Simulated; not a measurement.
**BBrH₃Si radical: an energy map over bond length Si1–B2 and angle Si1–B2–Br3**

A grid of calculations on BBrH₃Si, SMILES [SiH2]BBr, spin multiplicity 2, to see where the energy is lowest and how it rises around there.

Method: UKS PBE0-D4/def2-TZVP; program: unnamed code.

**1. The system as given**

SMILES `[SiH2]BBr`, 6 atoms, charge 0, spin multiplicity 2.

Atoms are counted from 1 here; the program's logs count them from 0.

Bond lengths: Si1–B2 1.943 Å, Si1–H4 1.500 Å, Si1–H5 1.502 Å, B2–Br3 1.923 Å, B2–H6 1.213 Å. Angles: B2–Si1–H4 123.5°, B2–Si1–H5 123.9°, H4–Si1–H5 112.7°, Si1–B2–Br3 119.1°, Si1–B2–H6 123.2°, Br3–B2–H6 117.7°.

Coordinates:

```xyz
6
charge 0, multiplicity 2
Si   -0.6808    0.4608   -0.4756
B     0.7713   -0.3253    0.5479
Br    0.9554   -2.2391    0.5921
H    -1.6829   -0.3479   -1.2457
H    -0.9242    1.9387   -0.5833
H     1.5784    0.3338    1.1687
```

This geometry comes from a loose relaxation at PBE in a small basis, which is not shown.

**2. Relaxing the molecule**

Input file input.yaml:

```yaml
crystal:
  periodic: [false, false, false]
  atoms:
    - { symbol: Si, position_ang: [-0.680814, 0.460773, -0.475594] }
    - { symbol: B, position_ang: [0.771346, -0.325332, 0.547924] }
    - { symbol: Br, position_ang: [0.955388, -2.239134, 0.592129] }
    - { symbol: H, position_ang: [-1.682868, -0.347884, -1.245678] }
    - { symbol: H, position_ang: [-0.924182, 1.938695, -0.5833] }
    - { symbol: H, position_ang: [1.57839, 0.333763, 1.168689] }
magnetization:
  spin_polarized: true
  initial_magnetization: 1
basis:
  gaussian: { orbitals: def2-TZVP }
hamiltonian:
  xc: pbe0
  dispersion: d4
output:
  forces: true
relax:
  f_tol: 0.003
  max_steps: 120
```

Launch:

```console
> dft run input.yaml --threads 1 --pin off --max-ram 2560MiB --backend cpu --events-out ev --progress --plain --runs-dir out
```

The log of the run (excerpt; [...] marks lines left out):

```text
Warning: RAYON_NUM_THREADS=1 ignored (pool sized by the plan → 1); use --threads N
[...]
Functional definition: PBE0
[...]
982 factors; their error is unknown
[...]
mean field -78636.25294665 eV, -2889.8289942228 hartree, gradient 1.4e-5 eV, S^2 0.755454; 0 other end points of the search recorded, 0 dependent functions left out
[...]
reference -78636.25297783 eV, -2889.8289953686 hartree; 29, 28 occupied and 105, 106 virtual orbitals, 982 factors
relax step   1: F+E_penalty+E_count = -78636.36337184 eV  Δ(F+E_penalty+E_count) = +0.000e0 eV  max|allowed force component| = 3.426e-1 eV/Å  Δτ_max = 0.0000 Å  (31 SCF iters, accepted)
[...]
relax step   3: F+E_penalty+E_count = -78636.37969847 eV  Δ(F+E_penalty+E_count) = -1.105e-3 eV  max|allowed force component| = 6.666e-3 eV/Å  Δτ_max = 0.0087 Å  (33 SCF iters, accepted)
[...]
relax step   4: F+E_penalty+E_count = -78636.37970738 eV  Δ(F+E_penalty+E_count) = -8.915e-6 eV  max|allowed force component| = 2.349e-3 eV/Å  Δτ_max = 0.0014 Å  (34 SCF iters, accepted)
982 factors; their error is unknown
[...]
mean field -78636.26887174 eV, -2889.8295794592 hartree, gradient 2.7e-5 eV, S^2 0.755344; 1 other end points of the search recorded, 0 dependent functions left out
[...]
reference -78636.26890284 eV, -2889.8295806019 hartree; 29, 28 occupied and 105, 106 virtual orbitals, 982 factors
Total energy: -78636.37973848 eV, -2889.8336537365 hartree
Atom 0 at    -0.677965     0.458402    -0.473564 Å, force     0.000284    -0.000806     0.000294 eV/Å
Atom 1 at     0.763096    -0.319914     0.542342 Å, force    -0.001330    -0.002349    -0.001551 eV/Å
Atom 2 at     0.953573    -2.222356     0.591500 Å, force     0.001240    -0.000049     0.001016 eV/Å
Atom 3 at    -1.665755    -0.341514    -1.232882 Å, force    -0.000751     0.000856    -0.000490 eV/Å
Atom 4 at    -0.910652     1.918464    -0.574459 Å, force     0.000579     0.000719     0.000443 eV/Å
Atom 5 at     1.554964     0.327799     1.151233 Å, force    -0.000022     0.001629     0.000288 eV/Å
Dipole moment:    -0.180625     0.239835    -0.120599 e Å
```

It took 47 s on 1 thread of Arm Neoverse V2, shared host; peak memory 0.35 GiB.

Relaxation path:

| step | energy from step 1 (eV) | largest force component (eV/Å) |
| --- | --- | --- |
| 1 | 0.0000 | 0.3426 |
| 2 | -0.0152 | 0.0941 |
| 3 | -0.0163 | 0.0067 |
| 4 | -0.0163 | 0.0023 |

Close pairs (by a distance rule), those that changed most:

```csv
bond,before (Å),after (Å),change (Å)
B2–H6,1.213,1.191,-0.022
Si1–H5,1.502,1.482,-0.020
Si1–H4,1.500,1.481,-0.020
Si1–B2,1.943,1.927,-0.015
B2–Br3,1.923,1.913,-0.011
```

**3. Setting up the map**

The axes are (1) bond length Si1–B2: 13 values from 1.657 to 2.698 Å; (2) angle Si1–B2–Br3: 13 values from 84.3 to 154.3 °.

Nothing else is relaxed (all other coordinates rigid). Energies count from the relaxed molecule at the same level.

Below, 3 of the grid's runs; all are launched alike.

**4. Point bond length Si1–B2 = 1.918 Å, angle Si1–B2–Br3 = 154.3°**

Input file input.yaml:

```yaml
crystal:
  periodic: [false, false, false]
  atoms:
    - { symbol: Si, position_ang: [-0.082751, 1.323501, 0.002172] }
    - { symbol: B, position_ang: [0.756139, -0.316157, 0.537438] }
    - { symbol: Br, position_ang: [0.946617, -2.218599, 0.586596] }
    - { symbol: H, position_ang: [-1.278755, 1.381584, -0.868665] }
    - { symbol: H, position_ang: [0.399767, 2.661554, 0.417976] }
    - { symbol: H, position_ang: [1.548007, 0.331557, 1.146329] }
magnetization:
  spin_polarized: true
  initial_magnetization: 1
basis:
  gaussian: { orbitals: def2-TZVP }
hamiltonian:
  xc: pbe0
  dispersion: d4
output:
  forces: true
```

Launch:

```console
> dft run input.yaml --threads 1 --pin off --max-ram 2560MiB --backend cpu --events-out ev --progress --plain --runs-dir out
```

The log of the run (excerpt; [...] marks lines left out):

```text
Warning: RAYON_NUM_THREADS=1 ignored (pool sized by the plan → 1); use --threads N
[...]
[... 1 set-up line as earlier in the session ...]
[...]
982 factors; their error is unknown
[...]
mean field -78635.63981986 eV, -2889.8064622289 hartree, gradient 5.6e-5 eV, S^2 0.755842; 0 other end points of the search recorded, 0 dependent functions left out
[...]
reference -78635.63985037 eV, -2889.8064633501 hartree; 29, 28 occupied and 105, 106 virtual orbitals, 982 factors
Total energy: -78635.74551880 eV, -2889.8103465932 hartree
Atom 0 at    -0.082751     1.323501     0.002172 Å, force    -1.019343    -1.073215    -0.795127 eV/Å
Atom 1 at     0.756139    -0.316157     0.537438 Å, force     0.530086     0.826386     0.426002 eV/Å
Atom 2 at     0.946617    -2.218599     0.586596 Å, force    -0.390014     0.644682    -0.254328 eV/Å
Atom 3 at    -1.278755     1.381584    -0.868665 Å, force    -0.144558     0.386959    -0.087303 eV/Å
Atom 4 at     0.399767     2.661554     0.417976 Å, force     0.160319    -0.215680     0.106872 eV/Å
Atom 5 at     1.548007     0.331557     1.146329 Å, force     0.863509    -0.569131     0.603883 eV/Å
Dipole moment:    -0.064517     0.322666    -0.031871 e Å
```

It took 8.7 s on 1 thread of Arm Neoverse V2, shared host; peak memory 0.34 GiB.

Energy on the map's scale: 61 kJ/mol.

**5. Point bond length Si1–B2 = 1.918 Å, angle Si1–B2–Br3 = 119.3°**

Input file input.yaml:

```yaml
crystal:
  periodic: [false, false, false]
  atoms:
    - { symbol: Si, position_ang: [-0.678185, 0.457746, -0.473755] }
    - { symbol: B, position_ang: [0.756139, -0.316157, 0.537438] }
    - { symbol: Br, position_ang: [0.946617, -2.218599, 0.586596] }
    - { symbol: H, position_ang: [-1.665722, -0.342636, -1.232911] }
    - { symbol: H, position_ang: [-0.91131, 1.917716, -0.574975] }
    - { symbol: H, position_ang: [1.548007, 0.331557, 1.146329] }
magnetization:
  spin_polarized: true
  initial_magnetization: 1
basis:
  gaussian: { orbitals: def2-TZVP }
hamiltonian:
  xc: pbe0
  dispersion: d4
output:
  forces: true
```

Launch:

```console
> dft run input.yaml --threads 1 --pin off --max-ram 2560MiB --backend cpu --events-out ev --progress --plain --runs-dir out
```

The log of the run (excerpt; [...] marks lines left out):

```text
Warning: RAYON_NUM_THREADS=1 ignored (pool sized by the plan → 1); use --threads N
[...]
[... 1 set-up line as earlier in the session ...]
[...]
982 factors; their error is unknown
[...]
mean field -78636.26798309 eV, -2889.8295468016 hartree, gradient 1.2e-5 eV, S^2 0.755311; 0 other end points of the search recorded, 0 dependent functions left out
[...]
reference -78636.26801416 eV, -2889.8295479434 hartree; 29, 28 occupied and 105, 106 virtual orbitals, 982 factors
Total energy: -78636.37899458 eV, -2889.8336263987 hartree
Atom 0 at    -0.678185     0.457746    -0.473755 Å, force    -0.115052     0.061139    -0.081025 eV/Å
Atom 1 at     0.756139    -0.316157     0.537438 Å, force     0.111283    -0.054800     0.078231 eV/Å
Atom 2 at     0.946617    -2.218599     0.586596 Å, force     0.005091    -0.010007     0.003357 eV/Å
Atom 3 at    -1.665722    -0.342636    -1.232911 Å, force    -0.002952     0.002935    -0.002000 eV/Å
Atom 4 at    -0.911310     1.917716    -0.574975 Å, force    -0.001659     0.001665    -0.001149 eV/Å
Atom 5 at     1.548007     0.331557     1.146329 Å, force     0.003288    -0.000933     0.002586 eV/Å
Dipole moment:    -0.182523     0.241513    -0.121906 e Å
```

Run time: 8.7 s. Hardware: 1 thread of Arm Neoverse V2, shared host; peak memory 0.35 GiB.

Energy on the map's scale: 0.07 kJ/mol.

**6. Grid point bond length Si1–B2 = 2.265 Å, angle Si1–B2–Br3 = 90.2°**

Input file input.yaml:

```yaml
crystal:
  periodic: [false, false, false]
  atoms:
    - { symbol: Si, position_ang: [-0.800894, -0.664755, -0.616493] }
    - { symbol: B, position_ang: [1.015594, -0.456289, 0.720346] }
    - { symbol: Br, position_ang: [1.206072, -2.35873, 0.769504] }
    - { symbol: H, position_ang: [-1.335603, -1.969269, -1.068696] }
    - { symbol: H, position_ang: [-1.575641, 0.490425, -1.127795] }
    - { symbol: H, position_ang: [1.807462, 0.191425, 1.329238] }
magnetization:
  spin_polarized: true
  initial_magnetization: 1
basis:
  gaussian: { orbitals: def2-TZVP }
hamiltonian:
  xc: pbe0
  dispersion: d4
output:
  forces: true
```

Launch:

```console
> dft run input.yaml --threads 1 --pin off --max-ram 2560MiB --backend cpu --events-out ev --progress --plain --runs-dir out
```

The log of the run (excerpt; [...] marks lines left out):

```text
Warning: RAYON_NUM_THREADS=1 ignored (pool sized by the plan → 1); use --threads N
[...]
[... 1 set-up line as earlier in the session ...]
[...]
982 factors; their error is unknown
[...]
mean field -78635.06481336 eV, -2889.7853311296 hartree, gradient 7.2e-5 eV, S^2 0.758434; 0 other end points of the search recorded, 0 dependent functions left out
[...]
reference -78635.06484440 eV, -2889.7853322703 hartree; 29, 28 occupied and 105, 106 virtual orbitals, 982 factors
Total energy: -78635.17864945 eV, -2889.7895145289 hartree
Atom 0 at    -0.800894    -0.664755    -0.616493 Å, force     1.944486     1.669407     1.499306 eV/Å
Atom 1 at     1.015594    -0.456289     0.720346 Å, force    -2.619104    -1.216689    -1.971189 eV/Å
Atom 2 at     1.206072    -2.358730     0.769504 Å, force     0.895331    -0.799622     0.616331 eV/Å
Atom 3 at    -1.335603    -1.969269    -1.068696 Å, force     0.246664    -0.036569     0.178551 eV/Å
Atom 4 at    -1.575641     0.490425    -1.127795 Å, force    -0.117758     0.007295    -0.085620 eV/Å
Atom 5 at     1.807462     0.191425     1.329238 Å, force    -0.349618     0.376178    -0.237378 eV/Å
Dipole moment:    -0.034189     0.066600    -0.021812 e Å
```

Wall time 9.3 s (1 thread of Arm Neoverse V2, shared host); peak memory 0.35 GiB.

That is 116 kJ/mol from the zero.

**7. Energy over the grid**

169 points were computed. Energies in kJ/mol, from the relaxed molecule at the same level:

```tsv
angle Si1–B2–Br3 (°) ↓, bond length Si1–B2 (Å) →	1.657	1.744	1.831	1.918	2.004	2.091	2.178	2.265	2.351	2.438	2.525	2.611	2.698
154.3	138	90	67	61	67	81	100	122	146	170	195	219	242
148.5	123	74	50	43	48	62	81	103	127	152	177	202	227
142.7	111	60	35	28	33	46	65	88	112	137	163	189	214
136.8	101	50	24	16	20	34	53	75	100	126	152	178	204
131.0	94	42	15	7	12	25	44	67	91	118	144	171	197
125.2	90	37	10	2	6	19	39	62	86	113	140	167	193
119.3	89	36	9	0	4	18	37	60	85	111	139	166	192
113.5	91	38	11	2	6	20	39	62	87	114	141	168	194
107.7	98	44	17	8	12	26	45	68	93	120	147	173	200
101.8	110	56	29	19	23	37	56	79	104	130	156	183	209
96.0	131	75	47	37	40	53	72	94	119	144	171	197	222
90.2	163	105	74	63	65	77	94	116	140	165	190	215	240
84.3	215	152	117	102	102	111	126	146	168	192	216	240	263
```

On the same grid, dipole moment (D):

```
angle Si1–B2–Br3 (°) ↓, bond length Si1–B2 (Å) →  1.657  1.744  1.831  1.918  2.004  2.091  2.178  2.265  2.351  2.438  2.525  2.611  2.698
                                           154.3   1.75   1.75   1.69   1.59   1.45   1.27   1.07   0.86   0.64   0.44   0.34   0.41   0.60
                                           148.5   1.82   1.80   1.73   1.62   1.47   1.29   1.08   0.86   0.63   0.42   0.31   0.38   0.57
                                           142.7   1.86   1.84   1.76   1.65   1.49   1.30   1.09   0.86   0.63   0.42   0.29   0.36   0.55
                                           136.8   1.88   1.86   1.78   1.66   1.50   1.31   1.10   0.87   0.64   0.42   0.28   0.34   0.53
                                           131.0   1.87   1.85   1.77   1.65   1.49   1.31   1.10   0.87   0.65   0.43   0.29   0.33   0.51
                                           125.2   1.82   1.81   1.74   1.62   1.47   1.29   1.09   0.87   0.65   0.44   0.30   0.33   0.50
                                           119.3   1.74   1.73   1.67   1.57   1.43   1.25   1.06   0.85   0.64   0.44   0.31   0.34   0.50
                                           113.5   1.62   1.62   1.57   1.48   1.35   1.19   1.01   0.82   0.62   0.44   0.32   0.36   0.51
                                           107.7   1.45   1.47   1.44   1.36   1.25   1.10   0.94   0.76   0.58   0.42   0.34   0.39   0.53
                                           101.8   1.24   1.27   1.25   1.19   1.10   0.97   0.83   0.67   0.52   0.39   0.35   0.42   0.57
                                            96.0   0.98   1.02   1.02   0.98   0.90   0.80   0.68   0.55   0.43   0.35   0.36   0.46   0.61
                                            90.2   0.70   0.74   0.74   0.71   0.65   0.56   0.47   0.37   0.31   0.31   0.39   0.51   0.66
                                            84.3   0.46   0.45   0.43   0.39   0.33   0.25   0.18   0.16   0.22   0.33   0.45   0.58   0.72
```

On the same grid, ⟨S²⟩ (ħ²):

```
angle Si1–B2–Br3 (°) ↓, bond length Si1–B2 (Å) →  1.657  1.744  1.831  1.918  2.004  2.091  2.178  2.265  2.351  2.438  2.525  2.611  2.698
                                           154.3  0.755  0.755  0.755  0.756  0.756  0.757  0.758  0.759  0.760  0.763  0.766  0.772  0.784
                                           148.5  0.755  0.755  0.755  0.756  0.756  0.757  0.757  0.758  0.759  0.761  0.764  0.768  0.776
                                           142.7  0.755  0.755  0.755  0.755  0.756  0.756  0.757  0.758  0.759  0.760  0.762  0.765  0.771
                                           136.8  0.755  0.755  0.755  0.755  0.756  0.756  0.757  0.757  0.758  0.759  0.761  0.764  0.769
                                           131.0  0.755  0.755  0.755  0.755  0.756  0.756  0.757  0.757  0.758  0.759  0.761  0.763  0.767
                                           125.2  0.755  0.755  0.755  0.755  0.756  0.756  0.756  0.757  0.758  0.759  0.760  0.763  0.766
                                           119.3  0.755  0.755  0.755  0.755  0.756  0.756  0.756  0.757  0.758  0.759  0.760  0.763  0.766
                                           113.5  0.755  0.755  0.755  0.755  0.756  0.756  0.756  0.757  0.758  0.759  0.761  0.763  0.767
                                           107.7  0.755  0.755  0.755  0.755  0.756  0.756  0.757  0.757  0.758  0.759  0.761  0.764  0.768
                                           101.8  0.755  0.755  0.755  0.755  0.756  0.756  0.757  0.757  0.758  0.760  0.762  0.765  0.770
                                            96.0  0.755  0.755  0.755  0.755  0.756  0.756  0.757  0.758  0.759  0.761  0.763  0.767  0.774
                                            90.2  0.755  0.755  0.755  0.756  0.756  0.757  0.757  0.758  0.760  0.762  0.765  0.771  0.782
                                            84.3  0.755  0.755  0.755  0.756  0.756  0.757  0.758  0.759  0.761  0.764  0.770  0.779  0.799
```

**8. Outcome**

| quantity | value |
| --- | --- |
| lowest point | bond length Si1–B2 = 1.918 Å, angle Si1–B2–Br3 = 119.3°, 0.07 kJ/mol |
| highest computed point | bond length Si1–B2 = 2.698 Å, angle Si1–B2–Br3 = 84.3°, 263 kJ/mol above the lowest |
| dipole moment (D) | 0.16 at bond length Si1–B2 = 2.265 Å, angle Si1–B2–Br3 = 84.3° to 1.88 at bond length Si1–B2 = 1.657 Å, angle Si1–B2–Br3 = 136.8°; 1.57 at the lowest point |
| ⟨S²⟩ (ħ²) | 0.755 at bond length Si1–B2 = 1.657 Å, angle Si1–B2–Br3 = 113.5° to 0.799 at bond length Si1–B2 = 2.698 Å, angle Si1–B2–Br3 = 84.3°; 0.755 at the lowest point |
| time for the whole task | 26 min on 1 thread, shared host |

What this shows: The lowest computed point is at bond length Si1–B2 = 1.918 Å, angle Si1–B2–Br3 = 119.3°, 0.07 kJ/mol from the relaxed molecule at the same level. The grid is coarse, so the lowest point of the scanned range may lie between grid points; coordinates that were held can hide deeper minima. No other kind of well shows on this grid. The highest computed point, bond length Si1–B2 = 2.698 Å, angle Si1–B2–Br3 = 84.3°, lies 263 kJ/mol above the lowest. Round the minimum the two coordinates are nearly uncoupled.
